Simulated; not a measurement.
**Shell filling in a jellium sphere with rs = 5.85 bohr, N = 6 to 9**

Aim: add electrons one at a time to a jellium sphere with rs = 5.85 bohr, try the lowest free levels for each, keep the configuration of least energy, and see where shells close. The background charge grows with the count, so each cluster is neutral; its cation and anion are computed too.

Method: non-relativistic spin-polarised Kohn-Sham, PBEsol, spherically averaged shells; computed with a radial solver, version 2.

### 1 The system

* well: a jellium sphere with rs = 5.85 bohr
* functional: PBEsol
* levels: named by radial order: 1s, 1p, 1d, 2s, 1f and so on
* units: hartree and bohr; summary energies in eV
* configuration carried in: 1s2 1p(up 3, down 0) (N = 5, energy -0.298967)

### 2 N = 6

Trying: add 1p down. The run's settings:

```ini
kind = jellium
xc = PBESOL
rs = 5.85  # bohr
electrons = 6
background = 6  # e
configuration = 1s2 1p(up 3, down 1)
```

The run is started by

```console
python run_model.py task.json out
```

task.json names the series; the program runs every candidate in turn, and a move starts from the lowest state found so far. In the records, mag is the spin moment and err the last SCF error.

Main fields of the result record, rounded:

```text
status: converged
energy_total [hartree]: -0.359003493
energy_kinetic [hartree]: 0.2065359
energy_external [hartree]: -4.037553
energy_hartree [hartree]: 2.014165
energy_xc [hartree]: -0.5741065
energy_background [hartree]: 2.031955
orbitals [level, occupation, hartree, mean radius in bohr]:
  - ["1s up", 1, -0.111137, 7.27124]
  - ["1p up", 3, -0.0866698, 8.49149]
  - ["1s down", 1, -0.102232, 6.97513]
  - ["1p down", 1, -0.0756187, 8.44786]
r2_mean [bohr^2]: 71.20941
mag [bohr magneton]: 2
err: 2.3e-10
spill_out [electrons]: 0.9135775
```

Trying: add 1d up. Changed: configuration = 1s2 1p(up 3, down 0) 1d(up 1, down 0).

Result:

```text
status: converged
energy_total [hartree]: -0.344525685
energy_kinetic [hartree]: 0.2356568
energy_external [hartree]: -4.020865
energy_hartree [hartree]: 1.996867
energy_xc [hartree]: -0.588139
energy_background [hartree]: 2.031955
orbitals [level, occupation, hartree, mean radius in bohr]:
  - ["1s up", 1, -0.117145, 7.31399]
  - ["1p up", 3, -0.0930131, 8.43093]
  - ["1d up", 1, -0.0608265, 9.50428]
  - ["1s down", 1, -0.0995824, 6.43839]
r2_mean [bohr^2]: 72.51869
mag [bohr magneton]: 4
err: 1.3e-09
spill_out [electrons]: 0.9663748
```

Trying: add 2s up. Changed: configuration = 1s2 1p(up 3, down 0) 2s(up 1, down 0).

Result:

```text
status: converged
energy_total [hartree]: -0.327357304
energy_kinetic [hartree]: 0.2222262
energy_external [hartree]: -3.986494
energy_hartree [hartree]: 1.97224
energy_xc [hartree]: -0.5672848
energy_background [hartree]: 2.031955
orbitals [level, occupation, hartree, mean radius in bohr]:
  - ["1s up", 1, -0.120847, 7.24909]
  - ["1p up", 3, -0.0962133, 8.52529]
  - ["2s up", 1, -0.0489317, 9.09303]
  - ["1s down", 1, -0.100669, 7.18284]
r2_mean [bohr^2]: 76.53181
mag [bohr magneton]: 4
err: 5.6e-10
spill_out [electrons]: 1.218382
```

Trying: move 1p up to 1p down. Changed: configuration = 1s2 1p(up 2, down 2).

Result:

```text
status: converged
energy_total [hartree]: -0.353577618
energy_kinetic [hartree]: 0.2052762
energy_external [hartree]: -4.034141
energy_hartree [hartree]: 2.010718
energy_xc [hartree]: -0.5673866
energy_background [hartree]: 2.031955
orbitals [level, occupation, hartree, mean radius in bohr]:
  - ["1s up", 1, -0.10765, 7.1518]
  - ["1p up", 2, -0.082329, 8.4877]
  - ["1s down", 1, -0.10765, 7.1518]
  - ["1p down", 2, -0.082329, 8.4877]
r2_mean [bohr^2]: 71.48465
mag [bohr magneton]: 0
err: 1.7e-09
spill_out [electrons]: 0.9266812
```

The cation, at the same background. Changed: electrons = 5, configuration = 1s2 1p(up 3, down 0).

Result:

```text
status: converged
energy_total [hartree]: -0.244451982
energy_kinetic [hartree]: 0.190857
energy_external [hartree]: -3.478603
energy_hartree [hartree]: 1.508211
energy_xc [hartree]: -0.4968716
energy_background [hartree]: 2.031955
orbitals [level, occupation, hartree, mean radius in bohr]:
  - ["1s up", 1, -0.203022, 6.93381]
  - ["1p up", 3, -0.176179, 7.97675]
  - ["1s down", 1, -0.185806, 6.31121]
r2_mean [bohr^2]: 61.13477
mag [bohr magneton]: 3
err: 1.9e-09
spill_out [electrons]: 0.4563167
```

The anion, at the same background. Changed: electrons = 7, configuration = 1s2 1p(up 3, down 2).

Result:

```text
status: converged
energy_total [hartree]: -0.396911808
energy_kinetic [hartree]: 0.2130206
energy_external [hartree]: -4.543134
energy_hartree [hartree]: 2.551122
energy_xc [hartree]: -0.649876
energy_background [hartree]: 2.031955
orbitals [level, occupation, hartree, mean radius in bohr]:
  - ["1s up", 1, -0.0282675, 7.57747]
  - ["1p up", 3, -0.0057083, 9.07685]
  - ["1s down", 1, -0.0245718, 7.46576]
  - ["1p down", 2, -0.00134359, 9.09642]
r2_mean [bohr^2]: 82.96351
mag [bohr magneton]: 1
err: 1.4e-09
spill_out [electrons]: 1.59325
```

| candidate | configuration | above the lowest (eV) |
| --- | --- | --- |
| add 1p down | 1s2 1p(up 3, down 1) | lowest |
| add 1d up | 1s2 1p(up 3, down 0) 1d(up 1, down 0) | 0.394 |
| add 2s up | 1s2 1p(up 3, down 0) 2s(up 1, down 0) | 0.861 |
| move 1p up to 1p down | 1s2 1p(up 2, down 2) | 0.148 |

Kept: 1s2 1p(up 3, down 1).

From the same record, its empty bound levels (hartree) and its density (bohr, e/bohr³):

```text
empty: [["1d up", -0.05495], ["2s up", -0.03799], ["1f up", -0.019838], ["1d down", -0.043627], ["2s down", -0.03281], ["1f down", -0.0096423]]
r: [0.3375, 1.186, 2.034, 2.882, 3.73, 4.578, 5.427, 6.275, 7.123, 7.971, 8.819, 9.668, 10.52, 11.36, 12.21, 13.06, 13.91, 14.76, 15.6, 16.45]
n: [0.0009545, 0.001006, 0.001108, 0.001243, 0.001386, 0.001504, 0.001561, 0.001529, 0.001395, 0.001175, 0.0009039, 0.0006311, 0.0003971, 0.0002283, 0.0001212, 6.152e-05, 3.052e-05, 1.491e-05, 7.262e-06, 3.469e-06]
```

### 3 7 electrons

Trying: add 1p down. The run's settings:

```ini
kind = jellium
xc = PBESOL
rs = 5.85  # bohr
electrons = 7
background = 7  # e
configuration = 1s2 1p(up 3, down 2)
```

Main fields of the result record, rounded:

```text
status: converged
energy_total [hartree]: -0.428574252
energy_kinetic [hartree]: 0.2308061
energy_external [hartree]: -5.229933
energy_hartree [hartree]: 2.612554
energy_xc [hartree]: -0.6691954
energy_background [hartree]: 2.627194
orbitals [level, occupation, hartree, mean radius in bohr]:
  - ["1s up", 1, -0.110021, 7.54867]
  - ["1p up", 3, -0.087323, 8.80985]
  - ["1s down", 1, -0.106146, 7.43683]
  - ["1p down", 2, -0.0827372, 8.80138]
r2_mean [bohr^2]: 78.07268
mag [bohr magneton]: 1
err: 1.5e-09
spill_out [electrons]: 1.000608
```

Trying: add 1d up. Changed: configuration = 1s2 1p(up 3, down 1) 1d(up 1, down 0).

Result:

```text
status: converged
energy_total [hartree]: -0.408402496
energy_kinetic [hartree]: 0.2568276
energy_external [hartree]: -5.21079
energy_hartree [hartree]: 2.592578
energy_xc [hartree]: -0.6742119
energy_background [hartree]: 2.627194
orbitals [level, occupation, hartree, mean radius in bohr]:
  - ["1s up", 1, -0.115873, 7.61385]
  - ["1p up", 3, -0.0935987, 8.78781]
  - ["1d up", 1, -0.0639647, 9.84673]
  - ["1s down", 1, -0.105463, 7.03469]
  - ["1p down", 1, -0.0793144, 8.5864]
r2_mean [bohr^2]: 79.33433
mag [bohr magneton]: 3
err: 9.8e-10
spill_out [electrons]: 1.05602
```

Trying: add 1d down. Changed: configuration = 1s2 1p(up 3, down 1) 1d(up 0, down 1).

Result:

```text
status: converged
energy_total [hartree]: -0.399300424
energy_kinetic [hartree]: 0.2539348
energy_external [hartree]: -5.203858
energy_hartree [hartree]: 2.585909
energy_xc [hartree]: -0.6624801
energy_background [hartree]: 2.627194
orbitals [level, occupation, hartree, mean radius in bohr]:
  - ["1s up", 1, -0.114956, 7.31086]
  - ["1p up", 3, -0.0907274, 8.63239]
  - ["1s down", 1, -0.109029, 7.50101]
  - ["1p down", 1, -0.0860257, 8.87972]
  - ["1d down", 1, -0.0570103, 10.0223]
r2_mean [bohr^2]: 79.86844
mag [bohr magneton]: 1
err: 1e-09
spill_out [electrons]: 1.08444
```

The cation, at the same background. Changed: electrons = 6, configuration = 1s2 1p(up 3, down 1).

Result:

```text
status: converged
energy_total [hartree]: -0.306606663
energy_kinetic [hartree]: 0.2166256
energy_external [hartree]: -4.607806
energy_hartree [hartree]: 2.040917
energy_xc [hartree]: -0.5835372
energy_background [hartree]: 2.627194
orbitals [level, occupation, hartree, mean radius in bohr]:
  - ["1s up", 1, -0.197824, 7.23806]
  - ["1p up", 3, -0.173177, 8.3517]
  - ["1s down", 1, -0.188636, 6.94891]
  - ["1p down", 1, -0.161822, 8.29015]
r2_mean [bohr^2]: 68.92868
mag [bohr magneton]: 2
err: 6.6e-10
spill_out [electrons]: 0.5521056
```

The anion, at the same background. Changed: electrons = 8, configuration = 1s2 1p6.

Result:

```text
status: converged
energy_total [hartree]: -0.473801907
energy_kinetic [hartree]: 0.2366688
energy_external [hartree]: -5.800355
energy_hartree [hartree]: 3.213157
energy_xc [hartree]: -0.7504661
energy_background [hartree]: 2.627194
orbitals [level, occupation, hartree, mean radius in bohr]:
  - ["1s up", 1, -0.0299059, 7.83759]
  - ["1p up", 3, -0.00882262, 9.3354]
  - ["1s down", 1, -0.0299059, 7.83759]
  - ["1p down", 3, -0.00882262, 9.3354]
r2_mean [bohr^2]: 88.63387
mag [bohr magneton]: 0
err: 1.4e-09
spill_out [electrons]: 1.649878
```

| candidate | configuration | above the lowest (eV) |
| --- | --- | --- |
| add 1p down | 1s2 1p(up 3, down 2) | lowest |
| add 1d up | 1s2 1p(up 3, down 1) 1d(up 1, down 0) | 0.549 |
| add 1d down | 1s2 1p(up 3, down 1) 1d(up 0, down 1) | 0.797 |

Lowest: 1s2 1p(up 3, down 2).

### 4 8 electrons

Trying: add 1p down. The run's settings:

```ini
kind = jellium
xc = PBESOL
rs = 5.85  # bohr
electrons = 8
background = 8  # e
configuration = 1s2 1p6
```

Main fields of the result record, rounded:

```text
status: converged
energy_total [hartree]: -0.504040948
energy_kinetic [hartree]: 0.2533285
energy_external [hartree]: -6.545334
energy_hartree [hartree]: 3.274605
energy_xc [hartree]: -0.7686915
energy_background [hartree]: 3.282051
orbitals [level, occupation, hartree, mean radius in bohr]:
  - ["1s up", 1, -0.108557, 7.81921]
  - ["1p up", 3, -0.0874095, 9.11606]
  - ["1s down", 1, -0.108557, 7.81921]
  - ["1p down", 3, -0.0874095, 9.11606]
r2_mean [bohr^2]: 84.49902
mag [bohr magneton]: 0
err: 9.2e-10
spill_out [electrons]: 1.075257
```

Trying: add 1d up. Changed: configuration = 1s2 1p(up 3, down 2) 1d(up 1, down 0).

Result:

```text
status: converged
energy_total [hartree]: -0.480531486
energy_kinetic [hartree]: 0.2772119
energy_external [hartree]: -6.524771
energy_hartree [hartree]: 3.253067
energy_xc [hartree]: -0.7680911
energy_background [hartree]: 3.282051
orbitals [level, occupation, hartree, mean radius in bohr]:
  - ["1s up", 1, -0.114077, 7.90491]
  - ["1p up", 3, -0.0934172, 9.11889]
  - ["1d up", 1, -0.0658952, 10.1624]
  - ["1s down", 1, -0.108562, 7.47903]
  - ["1p down", 2, -0.085413, 8.93726]
r2_mean [bohr^2]: 85.67077
mag [bohr magneton]: 2
err: 1e-09
spill_out [electrons]: 1.130524
```

Trying: add 1d down (1s2 1p(up 3, down 2) 1d(up 0, down 1)): the run did not converge.

The cation, at the same background. Changed: electrons = 7, configuration = 1s2 1p(up 2, down 3).

Result:

```text
status: converged
energy_total [hartree]: -0.378093737
energy_kinetic [hartree]: 0.2408321
energy_external [hartree]: -5.86407
energy_hartree [hartree]: 2.64179
energy_xc [hartree]: -0.6786963
energy_background [hartree]: 3.282051
orbitals [level, occupation, hartree, mean radius in bohr]:
  - ["1s up", 1, -0.188713, 7.41622]
  - ["1p up", 2, -0.165199, 8.67466]
  - ["1s down", 1, -0.192682, 7.5274]
  - ["1p down", 3, -0.169894, 8.69142]
r2_mean [bohr^2]: 75.97409
mag [bohr magneton]: -1
err: 1.8e-09
spill_out [electrons]: 0.6326177
```

The anion, at the same background (1s2 1p6 1d(up 0, down 1)): an occupied level came out unbound, so its energy isn't used.

| candidate | configuration | above the lowest (eV) |
| --- | --- | --- |
| add 1p down | 1s2 1p6 | lowest |
| add 1d up | 1s2 1p(up 3, down 2) 1d(up 1, down 0) | 0.640 |
| add 1d down | 1s2 1p(up 3, down 2) 1d(up 0, down 1) | not converged |

Kept: 1s2 1p6.

From the same record, its empty bound levels (hartree) and its density (bohr, e/bohr³):

```text
empty: [["1d up", -0.059871], ["2s up", -0.044154], ["1f up", -0.028447], ["1d down", -0.059871], ["2s down", -0.044154], ["1f down", -0.028447]]
r: [0.3677, 1.292, 2.216, 3.14, 4.063, 4.987, 5.911, 6.835, 7.759, 8.683, 9.607, 10.53, 11.46, 12.38, 13.3, 14.23, 15.15, 16.07, 17.0, 17.92]
n: [0.0006694, 0.0007361, 0.0008688, 0.001048, 0.001246, 0.001426, 0.001546, 0.001572, 0.001479, 0.001273, 0.0009909, 0.0006905, 0.0004259, 0.000235, 0.0001186, 5.633e-05, 2.621e-05, 1.196e-05, 5.333e-06, 2.364e-06]
```

### 5 Electron number 9

Trying: add 1d up. The run's settings:

```ini
kind = jellium
xc = PBESOL
rs = 5.85  # bohr
electrons = 9
background = 9  # e
configuration = 1s2 1p6 1d(up 1, down 0)
```

Main fields of the result record, rounded:

```text
status: converged
energy_total [hartree]: -0.557872356
energy_kinetic [hartree]: 0.2963995
energy_external [hartree]: -7.955878
energy_hartree [hartree]: 3.973942
energy_xc [hartree]: -0.866257
energy_background [hartree]: 3.993922
orbitals [level, occupation, hartree, mean radius in bohr]:
  - ["1s up", 1, -0.11218, 8.18738]
  - ["1p up", 3, -0.09293, 9.43522]
  - ["1d up", 1, -0.0672266, 10.4632]
  - ["1s down", 1, -0.110491, 7.84838]
  - ["1p down", 3, -0.0894813, 9.2492]
r2_mean [bohr^2]: 91.71968
mag [bohr magneton]: 1
err: 2e-09
spill_out [electrons]: 1.197248
```

Trying: add 2s up. Changed: configuration = 1s2 1p6 2s(up 1, down 0).

Result:

```text
status: converged
energy_total [hartree]: -0.543359795
energy_kinetic [hartree]: 0.2939539
energy_external [hartree]: -7.928108
energy_hartree [hartree]: 3.950543
energy_xc [hartree]: -0.853671
energy_background [hartree]: 3.993922
orbitals [level, occupation, hartree, mean radius in bohr]:
  - ["1s up", 1, -0.114159, 8.11992]
  - ["1p up", 3, -0.0945483, 9.50576]
  - ["2s up", 1, -0.0551764, 9.04184]
  - ["1s down", 1, -0.110198, 8.57817]
  - ["1p down", 3, -0.0929253, 9.47403]
r2_mean [bohr^2]: 93.5752
mag [bohr magneton]: 1
err: 4.5e-10
spill_out [electrons]: 1.390451
```

The cation, at the same background. Changed: electrons = 8, configuration = 1s2 1p6.

Result:

```text
status: converged
energy_total [hartree]: -0.455247683
energy_kinetic [hartree]: 0.2632245
energy_external [hartree]: -7.239982
energy_hartree [hartree]: 3.305825
energy_xc [hartree]: -0.7782375
energy_background [hartree]: 3.993922
orbitals [level, occupation, hartree, mean radius in bohr]:
  - ["1s up", 1, -0.187916, 7.80415]
  - ["1p up", 3, -0.166721, 9.01193]
  - ["1s down", 1, -0.187916, 7.80415]
  - ["1p down", 3, -0.166721, 9.01193]
r2_mean [bohr^2]: 82.57112
mag [bohr magneton]: 0
err: 7e-10
spill_out [electrons]: 0.7041538
```

The anion, at the same background (1s2 1p6 1d(up 2, down 0)): an occupied level came out unbound, so its energy isn't used.

| candidate | configuration | above the lowest (eV) |
| --- | --- | --- |
| add 1d up | 1s2 1p6 1d(up 1, down 0) | lowest |
| add 2s up | 1s2 1p6 2s(up 1, down 0) | 0.395 |

Lowest: 1s2 1p6 1d(up 1, down 0).

### 6 Trends over these counts

| N | configuration | unpaired | E/N (eV) | ionisation (eV) | affinity (eV) | second difference (eV) | spill-out (e) |
| --- | --- | --- | --- | --- | --- | --- | --- |
| 6 | 1s2 1p(up 3, down 1) | 2 | -1.628 | 3.12 | 1.03 | -0.259 | 0.91 |
| 7 | 1s2 1p(up 3, down 2) | 1 | -1.666 | 3.32 | 1.23 | -0.160 | 1.00 |
| 8 | 1s2 1p6 | 0 | -1.714 | 3.43 | - | 0.589 | 1.08 |
| 9 | 1s2 1p6 1d(up 1, down 0) | 1 | -1.687 | 2.79 | - | - | 1.20 |

The second difference is E(N+1) + E(N-1) - 2E(N) of neutral clusters.

Density of N = 9:

r (bohr), 1000 × density and a bar:
```
     0.38       0.64 ############
     1.83       0.76 ###############
     3.27       1.00 ####################
     4.71       1.29 #########################
     6.16       1.51 ##############################
     7.60       1.53 ##############################
     9.05       1.29 #########################
    10.49       0.85 #################
    11.93       0.43 ########
    13.38       0.17 ###
    14.82       0.05 #
    16.27       0.02 
    17.71       0.00 
    19.15       0.00
```

### 7 What came out

```
                 quantity                              value
       closed shells at N                                  8
largest second difference  0.589 eV at N = 8 (of N = 6 to 8)
  most unpaired electrons                         2 at N = 6
      ionisation energies                    2.79 to 3.43 eV
   configuration at N = 9           1s2 1p6 1d(up 1, down 0)
```

What this shows: All occupied shells are full at N = 8, and the second difference peaks there. The largest moment in range is 2, first at N = 6: exchange favours parallel spins in open shells. The anion gave no bound, converged state at N = 8 and 9; semilocal functionals bind extra electrons too weakly, through self-interaction. The ions keep the filling of the neutral cluster, less or plus one electron, without a search of their own. Only a few candidates are tried at each count, so a lower state may have been missed.
